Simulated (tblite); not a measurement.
**C4H4BN (SMILES b1ccccn1) at GFN1-xTB**

Aim: the electronic atomisation energy of C4H4BN at GFN1-xTB, from 5 runs. 

The results are computed with tblite 0.8.0.

18 further runs of the same task are left out: 18 set aside as unsound or not needed.

### 1 The system as given

The species is C4H4BN (10 atoms), meant as a singlet with charge 0. SMILES: `b1ccccn1`. The shape was relaxed beforehand at GFN1-xTB.

Bond lengths: B1–C2 1.433 Å, C2–C3 1.402 Å, C3–C4 1.399 Å, C4–C5 1.390 Å, B1–N6 1.338 Å, C5–N6 1.342 Å, C2–H7 1.077 Å, C3–H8 1.087 Å, C4–H9 1.084 Å, C5–H10 1.088 Å. Some angles: B1–C2–C3 104.3°, C2–B1–N6 138.6°, C2–C3–C4 123.5°, C3–C4–C5 121.6°, C4–C5–N6 121.4°, B1–N6–C5 110.6°, B1–C2–H7 133.8°, C3–C2–H7 121.8°, C2–C3–H8 117.8°, C4–C3–H8 118.7°. A long bond or contact: B1–C4 2.538 Å.

### 2 Vibrational wavenumbers at GFN1-xTB

File geom.xyz:

```xyz
10

B      0.048118     0.032736    -1.584922
C      0.833475    -0.959768    -0.912462
C      0.586619    -0.733403     0.448527
C     -0.261317     0.272832     0.923139
C     -0.928287     1.131792     0.056824
N     -0.786472     1.031620    -1.273872
H      1.491981    -1.743017    -1.247752
H      1.084265    -1.378277     1.167641
H     -0.399458     0.382774     1.992306
H     -1.585923     1.911711     0.433771
```

File calc.py:

```python
import json
import numpy as np
from tblite.interface import Calculator
from tblite.interface import symbols_to_numbers
from ase.data import atomic_masses

symbols = list(map(str, np.loadtxt("geom.xyz", skiprows=2, usecols=0, dtype=str, ndmin=1)))
numbers = np.array(symbols_to_numbers(symbols))
positions = np.loadtxt("geom.xyz", skiprows=2, usecols=(1, 2, 3), ndmin=2) / 0.5291772

calculator = Calculator("GFN1-xTB", numbers, positions, charge=0, uhf=0)
calculator.set("verbosity", 0)
calculator.set("accuracy", 0.01)
res = calculator.singlepoint()
h = 0.005  # bohr
n = positions.size
H, D = np.zeros((n, n)), np.zeros((n, 3))
for a in range(n):
    g, d = [], []
    for sign in (1, -1):
        x = positions.ravel().copy()
        x[a] += sign * h
        calculator.update(x.reshape(-1, 3))
        y = calculator.singlepoint()
        g.append(y.get('gradient').ravel())
        d.append(y.get('dipole'))
    H[a], D[a] = (g[0] - g[1]) / (2 * h), (d[0] - d[1]) / (2 * h)
mass = np.repeat(atomic_masses[numbers], 3)
H = (H + H.T) / 2 / np.sqrt(np.outer(mass, mass))
# project out translations and rotations
com = positions - atomic_masses[numbers] @ positions / atomic_masses[numbers].sum()
T = [np.tile(v, len(numbers)) for v in np.eye(3)] + [np.cross(com, v).ravel() for v in np.eye(3)]
U, sv, _ = np.linalg.svd((np.array(T) * np.sqrt(mass)).T)
Q = U[:, (sv > 1e-3 * sv.max()).sum():]
w, V = np.linalg.eigh(Q.T @ H @ Q)
freq = np.sign(w) * np.sqrt(np.abs(w)) * 5140.487
inten = (((Q @ V).T / np.sqrt(mass)) @ D) ** 2
inten = inten.sum(axis=1) * 974.88
print(f"E = {res.get('energy'):.8f} Eh, max gradient {np.abs(res.get('gradient')).max():.2e} Eh/bohr")
print("mode   frequency/cm^-1   IR/(km/mol)")
for i, (v, s) in enumerate(zip(freq, inten), 1):
    print(f"{i:4d} {v:14.2f} {s:14.3f}")
zpe = freq[freq > 0].sum() / 2 / 219474.63
print(f"imaginary modes: {(freq < -10).sum()}, zero-point energy {zpe:.6f} Eh = {zpe * 627.5095:.4f} kcal/mol")
out = {k: np.asarray(res.get(k)).tolist() for k in ("energy", "gradient", "charges", "dipole", "orbital-energies", "orbital-occupations")}
out.update(symbols=symbols, positions=(positions * 0.529177210903).tolist(), frequencies=freq.tolist(), intensities=inten.tolist(), zpe=zpe)
json.dump(out, open("results.json", "w"))
```

The run is started by

```sh
$ python calc.py
```

Standard output:

```text
E = -15.15545524 Eh, max gradient 2.16e-05 Eh/bohr
mode   frequency/cm^-1   IR/(km/mol)
   1         349.59          4.190
   2         390.72         16.043
   3         439.45         11.774
   4         541.23         57.674
   5         546.85         28.099
   6         707.08         32.771
   7         811.56          1.572
   8         830.26         39.488
   9         872.63          0.684
  10         896.51          0.039
  11         995.78         12.806
  12        1045.65          5.836
  13        1104.25          3.089
  14        1120.63          3.731
  15        1217.85         50.813
  16        1266.30          3.572
  17        1327.38         53.684
  18        1423.71          9.094
  19        1492.52         91.655
  20        1632.69        127.755
  21        3071.19         16.524
  22        3082.85          8.414
  23        3118.79          9.763
  24        3168.38          3.322
imaginary modes: 0, zero-point energy 0.071657 Eh = 44.9656 kcal/mol
```

Wall time 0.71 s (1 thread of Intel Xeon at 2.70GHz, shared host).

### 3 The B atom: the energy at GFN1-xTB

File molecule.xyz:

```xyz
1

B      0.000000     0.000000     0.000000
```

File xtb_job.py:

```python
import json
import numpy as np
from ase.io import read
from tblite.ase import TBLite
from ase.units import Debye

molecule = read("molecule.xyz")
start = molecule.get_positions()

molecule.calc = TBLite(
    method="GFN1-xTB",
    multiplicity=2,
    accuracy=0.1,
    spin_polarization=1.0,
)
print(f"Potential energy: {molecule.get_potential_energy():.6f} eV")
print(f"Dipole: {np.linalg.norm(molecule.get_dipole_moment()) / Debye:.4f} D")
for a, q in zip(molecule, molecule.get_charges()):
    print(f"{a.symbol}{a.index + 1} {q:+.4f}")
json.dump(dict(energy=molecule.get_potential_energy(), forces=molecule.get_forces().tolist(), dipole=molecule.get_dipole_moment().tolist(), charges=molecule.get_charges().tolist(),
               symbols=molecule.get_chemical_symbols(), start=start.tolist(), final=molecule.positions.tolist()), open("results.json", "w"))
```

Run the same way, it converges to -1.20966 Eh (log not shown).

### 4 The C atom: the energy at GFN1-xTB

File input.xyz:

```xyz
1

C      0.000000     0.000000     0.000000
```

File script.py:

```python
import json
import numpy as np
from tblite.interface import Calculator
from tblite.interface import symbols_to_numbers

symbols = list(map(str, np.loadtxt("input.xyz", skiprows=2, usecols=0, dtype=str, ndmin=1)))
numbers = np.array(symbols_to_numbers(symbols))
positions = np.loadtxt("input.xyz", skiprows=2, usecols=(1, 2, 3), ndmin=2) / 0.52917721

tb = Calculator("GFN1-xTB", numbers, positions, charge=0, uhf=2)
tb.set("verbosity", 0)
tb.set("accuracy", 0.1)
tb.add("spin-polarization", 1.0)
sp = tb.singlepoint()

print(f"E(total): {sp.get('energy'):.8f} Eh")
eps = np.atleast_2d(sp.get("orbital-energies")) * 27.211386
occ = np.atleast_2d(sp.get("orbital-occupations"))
filled = occ.sum(axis=0) if eps.shape[0] == 1 else occ[0]
homo = np.nonzero(filled > 0.5)[0].max()
print("  MO   occupation   energy/eV")
for i in range(max(0, homo - 4), min(eps.shape[1], homo + 5)):
    print(f"{i + 1:4d} {filled[i]:10.4f} {eps[0, i]:12.4f}")
mu = sp.get("dipole") * 2.541746
print(f"Dipole moment: {np.linalg.norm(mu):.4f} D, components " + " ".join(f"{c:.4f}" for c in mu))
q = sp.get("charges")
print("Charges:", " ".join(f"{s}{i + 1}={c:+.4f}" for i, (s, c) in enumerate(zip(symbols, q))))
out = {k: np.asarray(sp.get(k)).tolist() for k in ("energy", "gradient", "charges", "dipole", "orbital-energies", "orbital-occupations")}
out.update(symbols=symbols, positions=(positions * 0.529177210903).tolist())
json.dump(out, open("results.json", "w"))
```

Run the same way, it converges to -1.78467 Eh (log not shown).

### 5 The H atom: a single-point energy at GFN1-xTB

File input.xyz:

```xyz
1

H      0.000000     0.000000     0.000000
```

File calc.py:

```python
import json
import numpy as np
from tblite.interface import Calculator
from tblite.interface import symbols_to_numbers

symbols = list(map(str, np.loadtxt("input.xyz", skiprows=2, usecols=0, dtype=str, ndmin=1)))
numbers = np.array(symbols_to_numbers(symbols))
positions = np.loadtxt("input.xyz", skiprows=2, usecols=(1, 2, 3), ndmin=2) / 0.5291772

tb = Calculator("GFN1-xTB", numbers, positions, charge=0, uhf=1)
tb.set("accuracy", 0.1)
tb.add("spin-polarization", 1.0)
sp = tb.singlepoint()

print(f"total energy: {sp.get('energy'):.8f} Eh")
eps = np.atleast_2d(sp.get("orbital-energies")) * 27.211386
occ = np.atleast_2d(sp.get("orbital-occupations"))
filled = occ.sum(axis=0) if eps.shape[0] == 1 else occ[0]
homo = np.nonzero(filled > 0.5)[0].max()
print(f"HOMO {eps[0, homo]:.4f} eV")
if homo + 1 < eps.shape[1]:
    print(f"LUMO {eps[0, homo + 1]:.4f} eV, gap {eps[0, homo + 1] - eps[0, homo]:.4f} eV")
mu = sp.get("dipole") * 2.541746
print(f"Dipole moment: {np.linalg.norm(mu):.4f} D, components " + " ".join(f"{c:.4f}" for c in mu))
q = sp.get("charges")
print("Charges:", " ".join(f"{s}{i + 1}={c:+.4f}" for i, (s, c) in enumerate(zip(symbols, q))))
out = {k: np.asarray(sp.get(k)).tolist() for k in ("energy", "gradient", "charges", "dipole", "orbital-energies", "orbital-occupations")}
out.update(symbols=symbols, positions=(positions * 0.529177210903).tolist())
json.dump(out, open("results.json", "w"))
```

Run the same way, it converges to -0.43724 Eh (log not shown).

### 6 The N atom: the energy at GFN1-xTB

File start.xyz:

```xyz
1

N      0.000000     0.000000     0.000000
```

File xtb_job.py:

```python
import json
import numpy as np
from tblite.interface import Calculator
from tblite.interface import symbols_to_numbers

symbols = list(map(str, np.loadtxt("start.xyz", skiprows=2, usecols=0, dtype=str, ndmin=1)))
numbers = np.array(symbols_to_numbers(symbols))
positions = np.loadtxt("start.xyz", skiprows=2, usecols=(1, 2, 3), ndmin=2) / 0.5291772

xtb = Calculator("GFN1-xTB", numbers, positions, charge=0, uhf=3)
xtb.set("verbosity", 0)
xtb.set("accuracy", 0.1)
xtb.add("spin-polarization", 1.0)
result = xtb.singlepoint()

print(f"Energy: {result.get('energy') * 2625.4996:.8f} kJ/mol")
eps = np.atleast_2d(result.get("orbital-energies")) * 27.211386
occ = np.atleast_2d(result.get("orbital-occupations"))
filled = occ.sum(axis=0) if eps.shape[0] == 1 else occ[0]
homo = np.nonzero(filled > 0.5)[0].max()
print(f"HOMO {eps[0, homo]:.4f} eV")
if homo + 1 < eps.shape[1]:
    print(f"LUMO {eps[0, homo + 1]:.4f} eV, gap {eps[0, homo + 1] - eps[0, homo]:.4f} eV")
mu = result.get("dipole") * 2.541746
print(f"dipole: {np.linalg.norm(mu):.4f} D, components " + " ".join(f"{c:.4f}" for c in mu))
q = result.get("charges")
print("Charges:", " ".join(f"{s}{i + 1}={c:+.4f}" for i, (s, c) in enumerate(zip(symbols, q))))
out = {k: np.asarray(result.get(k)).tolist() for k in ("energy", "gradient", "charges", "dipole", "orbital-energies", "orbital-occupations")}
out.update(symbols=symbols, positions=(positions * 0.529177210903).tolist())
json.dump(out, open("results.json", "w"))
```

Run the same way, it converges to -3.00978 Eh (log not shown).

### 7 Results

At GFN1-xTB:

```
                                     quantity         value
                       molecule: total energy  -15.15546 Eh
                      molecule: dipole moment        1.83 D
                        molecule: HOMO energy     -11.16 eV
                        molecule: LUMO energy      -7.43 eV
                      molecule: HOMO–LUMO gap       3.74 eV
           molecule: largest force on an atom    0.001 eV/Å
         molecule: lowest harmonic wavenumber      350 cm⁻¹
        molecule: highest harmonic wavenumber     3168 cm⁻¹
                  molecule: zero-point energy  188.1 kJ/mol
                         B atom: total energy   -1.20966 Eh
                        B atom: dipole moment        0.00 D
             B atom: largest force on an atom    0.000 eV/Å
                         C atom: total energy   -1.78467 Eh
                        C atom: dipole moment        0.00 D
C atom: HOMO energy (as the program lists it)     -11.29 eV
             C atom: largest force on an atom    0.000 eV/Å
                         H atom: total energy   -0.43724 Eh
                        H atom: dipole moment        0.00 D
H atom: HOMO energy (as the program lists it)     -12.87 eV
             H atom: largest force on an atom    0.000 eV/Å
                         N atom: total energy   -3.00978 Eh
                        N atom: dipole moment        0.00 D
N atom: HOMO energy (as the program lists it)     -14.97 eV
             N atom: largest force on an atom    0.000 eV/Å
                electronic atomisation energy     55.739 eV
```

Taking the molecule apart into free atoms costs 55.74 eV (1285 kcal/mol), before zero-point energy and without spin-orbit coupling. Tight-binding and semi-empirical models aren't fitted to free atoms, so this value can be far from the true one. All 24 modes (molecule) are real, so the shape is a minimum at this level. Mulliken charges (molecule) run from -0.41 on N6 to +0.36 on B1.
